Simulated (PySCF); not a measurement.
# C₆H₉N: vibronic structure

Aim: compute the vibronic structure of C₆H₉N (`CCC1=CN=CC1`).

Programs: PySCF 2.14.0, with routines of our own; each step states its level. All values are computed. Atoms count from 0.

### 1 The starting structure

16 atoms, charge 0, multiplicity 1; geometry from: GFN2-xTB.

### 2 Vibronic structure: TDA PBE0/cc-pVDZ

What the job is given:

```
{"job": {"kind": "vib", "xc": "PBE0", "basis": "cc-pVDZ", "tda": true}, "charge": 0, "multiplicity": 1}
C      2.101867     0.401107     0.321338
C      1.159186    -0.765698     0.015105
C     -0.262080    -0.404903     0.272516
C     -1.078326    -0.829663     1.252397
N     -2.349163    -0.257316     1.182268
C     -2.359299     0.527341     0.174935
C     -1.052770     0.564980    -0.555235
H      1.980655     0.721861     1.353534
H      1.894697     1.246585    -0.330811
H      3.135323     0.098221     0.171717
H      1.279467    -1.055729    -1.032910
H      1.428447    -1.620306     0.639085
H     -0.872752    -1.529556     2.041454
H     -3.232065     1.092981    -0.099392
H     -1.157777     0.251344    -1.594883
H     -0.623007     1.567694    -0.555046
```

Method: TDA PBE0/cc-pVDZ vertical-gradient vibronic structure (displaced harmonic oscillators, Condon), gas phase.

The run is started by

```
OMP_NUM_THREADS=1 python excited_run.py task.json out
```

One launch serves the whole session: the jobs run in the order shown.

The program printed:

```text
final grid: 58448 points
cycle   1  E = -288.4015427367  dE =  1.073e+00  |g| = 3.910e-01  |ddm| = 7.427e+00
cycle   2  E = -288.3785001004  dE =  2.304e-02  |g| = 5.169e-01  |ddm| = 1.690e+00
cycle   3  E = -288.4431987403  dE = -6.470e-02  |g| = 1.097e-01  |ddm| = 8.931e-01
cycle   4  E = -288.4457907631  dE = -2.592e-03  |g| = 3.514e-02  |ddm| = 1.954e-01
cycle   5  E = -288.4460591088  dE = -2.683e-04  |g| = 1.025e-02  |ddm| = 5.687e-02
cycle   6  E = -288.4460809014  dE = -2.179e-05  |g| = 4.946e-03  |ddm| = 2.065e-02
cycle   7  E = -288.4460870900  dE = -6.189e-06  |g| = 5.535e-04  |ddm| = 7.412e-03
cycle   8  E = -288.4460871617  dE = -7.169e-08  |g| = 1.792e-04  |ddm| = 1.034e-03
cycle   9  E = -288.4460871689  dE = -7.281e-09  |g| = 5.140e-05  |ddm| = 3.148e-04
cycle  10  E = -288.4460871696  dE = -6.254e-10  |g| = 1.567e-05  |ddm| = 9.458e-05
converged SCF energy = -288.4460871696

Singlet excitations (eV, f): 4.830 (0.0011)  5.380 (0.2016)  7.107 (0.0209)  7.335 (0.0007)  7.419 (0.0094)  7.590 (0.0041)

State S1  4.8295 eV  f = 0.00111  H-1->L 0.99
  relaxed dipole 0.486 D, largest gradient of the excitation energy 0.0970 Eh/bohr
  mode    cm-1        S   lambda/meV  Raman
   11    843.6    2.9799     311.7   1.000
   24   1254.4    1.1173     173.8   0.829
   32   1578.4    0.2731      53.4   0.321
    8    630.0    0.2610      20.4   0.049
   26   1326.0    0.0638      10.5   0.053
   14    917.9    0.0911      10.4   0.036
   10    818.3    0.0921       9.3   0.029
   15    990.3    0.0561       6.9   0.026
   33   1642.4    0.0284       5.8   0.036
   21   1176.8    0.0367       5.4   0.024
   37   2988.5    0.0120       4.4   0.051
   27   1373.3    0.0218       3.7   0.019
  reorganisation energy 0.6343 eV, total S 5.229, 0-0 4.1952 eV
  absorption maximum 4.769 eV, width 0.654 eV

State S2  5.3805 eV  f = 0.20157  H->L 0.94
  relaxed dipole 3.497 D, largest gradient of the excitation energy 0.0872 Eh/bohr
  mode    cm-1        S   lambda/meV  Raman
   32   1578.4    1.4512     284.0   1.000
   11    843.6    0.5214      54.5   0.103
   14    917.9    0.4182      47.6   0.097
   22   1180.6    0.3020      44.2   0.116
   27   1373.3    0.2370      40.4   0.124
    8    630.0    0.4975      38.9   0.055
   24   1254.4    0.2448      38.1   0.107
   19   1075.6    0.2378      31.7   0.076
   37   2988.5    0.0478      17.7   0.118
   25   1307.8    0.0781      12.7   0.037
   15    990.3    0.0661       8.1   0.018
   29   1476.7    0.0255       4.7   0.015
  reorganisation energy 0.6472 eV, total S 4.391, 0-0 4.7333 eV
  absorption maximum 5.315 eV, width 0.808 eV

State S3  7.1066 eV  f = 0.02095  H->L+1 0.93
  relaxed dipole 3.573 D, largest gradient of the excitation energy 0.0673 Eh/bohr
  mode    cm-1        S   lambda/meV  Raman
   32   1578.4    0.7741     151.5   1.000
   33   1642.4    0.1345      27.4   0.188
   22   1180.6    0.1845      27.0   0.133
    8    630.0    0.2192      17.1   0.045
   19   1075.6    0.1245      16.6   0.075
    2    149.8    0.8938      16.6   0.010
   29   1476.7    0.0698      12.8   0.079
   28   1408.1    0.0517       9.0   0.053
   11    843.6    0.0824       8.6   0.030
   37   2988.5    0.0228       8.5   0.106
    7    543.0    0.1119       7.5   0.017
   21   1176.8    0.0378       5.5   0.027
  reorganisation energy 0.3624 eV, total S 3.152, 0-0 6.7442 eV
  absorption maximum 6.954 eV, width 0.574 eV

State T1  3.1004 eV  f = 0.00000  H->L 0.96
  relaxed dipole 2.728 D, largest gradient of the excitation energy 0.1254 Eh/bohr
  mode    cm-1        S   lambda/meV  Raman
   32   1578.4    2.2751     445.2   1.000
   24   1254.4    0.8628     134.2   0.240
   19   1075.6    0.6537      87.2   0.133
   14    917.9    0.5423      61.7   0.081
   22   1180.6    0.2136      31.3   0.053
    8    630.0    0.2849      22.3   0.020
   25   1307.8    0.1237      20.1   0.037
   33   1642.4    0.0660      13.4   0.031
   27   1373.3    0.0746      12.7   0.025
   15    990.3    0.0971      11.9   0.017
   11    843.6    0.1035      10.8   0.013
   20   1081.2    0.0707       9.5   0.015
  reorganisation energy 0.8915 eV, total S 5.602, 0-0 2.2089 eV
  absorption maximum 3.069 eV, width 0.895 eV
```

It took 30 s on 1 thread of Intel Xeon Platinum 8259CL at 2.50GHz, shared host; peak memory 0.7 GiB.

### 3 Vibronic structure: TDA PBE0/def2-SV(P)

Settings changed since step 2:

```diff
@@ -1,2 +1,2 @@
-{"job": {"kind": "vib", "xc": "PBE0", "basis": "cc-pVDZ", "tda": true}, "charge": 0, "multiplicity": 1}
+{"job": {"kind": "vib", "xc": "PBE0", "basis": "def2-SV(P)", "tda": true, "fwhm_ev": 0.02, "nbright": 3}, "charge": 0, "multiplicity": 1}
 C      2.101867     0.401107     0.321338
```

With the program's defaults for keys left out, this is: TDA PBE0/def2-SV(P) vertical-gradient vibronic structure (displaced harmonic oscillators, Condon), gas phase.

The program printed:

```text
final grid: 58448 points
cycle   1  E = -288.1552738592  dE =  1.014e+00  |g| = 3.874e-01  |ddm| = 4.187e+00
cycle   2  E = -288.1324235589  dE =  2.285e-02  |g| = 5.127e-01  |ddm| = 1.232e+00
cycle   3  E = -288.1960592728  dE = -6.364e-02  |g| = 1.084e-01  |ddm| = 7.435e-01
cycle   4  E = -288.1985733398  dE = -2.514e-03  |g| = 3.525e-02  |ddm| = 1.267e-01
cycle   5  E = -288.1988438304  dE = -2.705e-04  |g| = 1.028e-02  |ddm| = 4.910e-02
cycle   6  E = -288.1988664161  dE = -2.259e-05  |g| = 4.754e-03  |ddm| = 1.698e-02
cycle   7  E = -288.1988721176  dE = -5.701e-06  |g| = 5.950e-04  |ddm| = 5.652e-03
cycle   8  E = -288.1988721998  dE = -8.220e-08  |g| = 1.752e-04  |ddm| = 9.601e-04
cycle   9  E = -288.1988722069  dE = -7.125e-09  |g| = 4.760e-05  |ddm| = 2.125e-04
cycle  10  E = -288.1988722075  dE = -5.284e-10  |g| = 1.393e-05  |ddm| = 7.833e-05
converged SCF energy = -288.1988722075

Singlet excitations (eV, f): 4.778 (0.0012)  5.407 (0.2051)  7.190 (0.0223)  7.366 (0.0002)  7.468 (0.0086)  7.596 (0.0042)

State S1  4.7776 eV  f = 0.00121  H-1->L 0.99
  relaxed dipole 0.527 D, largest gradient of the excitation energy 0.0954 Eh/bohr
  mode    cm-1        S   lambda/meV  Raman
   11    843.6    2.8676     299.9   1.000
   24   1254.4    1.0774     167.6   0.831
   32   1578.4    0.2919      57.1   0.356
    8    630.0    0.2534      19.8   0.049
   14    917.9    0.0938      10.7   0.039
   26   1326.0    0.0603       9.9   0.052
   10    818.3    0.0861       8.7   0.028
   15    990.3    0.0523       6.4   0.025
   33   1642.4    0.0230       4.7   0.030
   27   1373.3    0.0272       4.6   0.025
   37   2988.5    0.0119       4.4   0.052
   21   1176.8    0.0265       3.9   0.018
  reorganisation energy 0.6160 eV, total S 5.059, 0-0 4.1616 eV
  absorption maximum 4.682 eV, width 0.680 eV

State S2  5.4070 eV  f = 0.20511  H->L 0.94
  relaxed dipole 3.635 D, largest gradient of the excitation energy 0.0875 Eh/bohr
  mode    cm-1        S   lambda/meV  Raman
   32   1578.4    1.4552     284.8   1.000
   11    843.6    0.5277      55.2   0.104
   14    917.9    0.4174      47.5   0.097
   22   1180.6    0.3106      45.5   0.119
   27   1373.3    0.2515      42.8   0.131
    8    630.0    0.5051      39.5   0.055
   24   1254.4    0.2440      38.0   0.106
   19   1075.6    0.2382      31.8   0.076
   37   2988.5    0.0469      17.4   0.116
   25   1307.8    0.0813      13.2   0.038
   15    990.3    0.0686       8.4   0.019
   29   1476.7    0.0252       4.6   0.015
  reorganisation energy 0.6529 eV, total S 4.426, 0-0 4.7541 eV
  absorption maximum 5.338 eV, width 0.796 eV

State S3  7.1901 eV  f = 0.02228  H->L+1 0.93
  relaxed dipole 3.691 D, largest gradient of the excitation energy 0.0672 Eh/bohr
  mode    cm-1        S   lambda/meV  Raman
   32   1578.4    0.8175     160.0   1.000
   22   1180.6    0.1797      26.3   0.123
   33   1642.4    0.1264      25.7   0.167
    8    630.0    0.2307      18.0   0.045
   19   1075.6    0.1343      17.9   0.076
    2    149.8    0.9245      17.2   0.010
   29   1476.7    0.0638      11.7   0.068
    7    543.0    0.1351       9.1   0.020
   37   2988.5    0.0220       8.2   0.097
   28   1408.1    0.0416       7.3   0.040
   11    843.6    0.0658       6.9   0.023
   27   1373.3    0.0323       5.5   0.030
  reorganisation energy 0.3709 eV, total S 3.340, 0-0 6.8192 eV
  absorption maximum 7.033 eV, width 0.584 eV

State T1  3.0886 eV  f = 0.00000  H->L 0.96
  relaxed dipole 2.820 D, largest gradient of the excitation energy 0.1263 Eh/bohr
  mode    cm-1        S   lambda/meV  Raman
   32   1578.4    2.3014     450.4   1.000
   24   1254.4    0.8761     136.3   0.240
   19   1075.6    0.6546      87.3   0.132
   14    917.9    0.5416      61.6   0.080
   22   1180.6    0.2146      31.4   0.052
    8    630.0    0.2876      22.5   0.020
   25   1307.8    0.1261      20.4   0.038
   33   1642.4    0.0677      13.8   0.032
   27   1373.3    0.0772      13.1   0.025
   15    990.3    0.0971      11.9   0.017
   11    843.6    0.1029      10.8   0.013
   20   1081.2    0.0710       9.5   0.014
  reorganisation energy 0.9006 eV, total S 5.653, 0-0 2.1880 eV
  absorption maximum 3.047 eV, width 0.952 eV
```

It took 21 s on 1 thread of Intel Xeon Platinum 8259CL at 2.50GHz, shared host; peak memory 0.74 GiB.

### 4 Outcome

| quantity | value |
| --- | --- |
| S1: vertical, reorganisation, 0-0, total S (step 2, TDA PBE0/cc-pVDZ, modes from GFN2-xTB) | 4.83, 0.63, 4.20 eV; 5.2 |
| S2: vertical, reorganisation, 0-0, total S (step 2, TDA PBE0/cc-pVDZ, modes from GFN2-xTB) | 5.38, 0.65, 4.73 eV; 4.4 |
| S3: vertical, reorganisation, 0-0, total S (step 2, TDA PBE0/cc-pVDZ, modes from GFN2-xTB) | 7.11, 0.36, 6.74 eV; 3.2 |
| S1: vertical, reorganisation, 0-0, total S (step 3, TDA PBE0/def2-SV(P), modes from GFN2-xTB) | 4.78, 0.62, 4.16 eV; 5.1 |
| S2: vertical, reorganisation, 0-0, total S (step 3, TDA PBE0/def2-SV(P), modes from GFN2-xTB) | 5.41, 0.65, 4.75 eV; 4.4 |
| S3: vertical, reorganisation, 0-0, total S (step 3, TDA PBE0/def2-SV(P), modes from GFN2-xTB) | 7.19, 0.37, 6.82 eV; 3.3 |

The vibronic model keeps the ground-state modes (from xTB) and shifts them along the gradient alone, so it can miss much of the relaxation that a full optimisation finds.
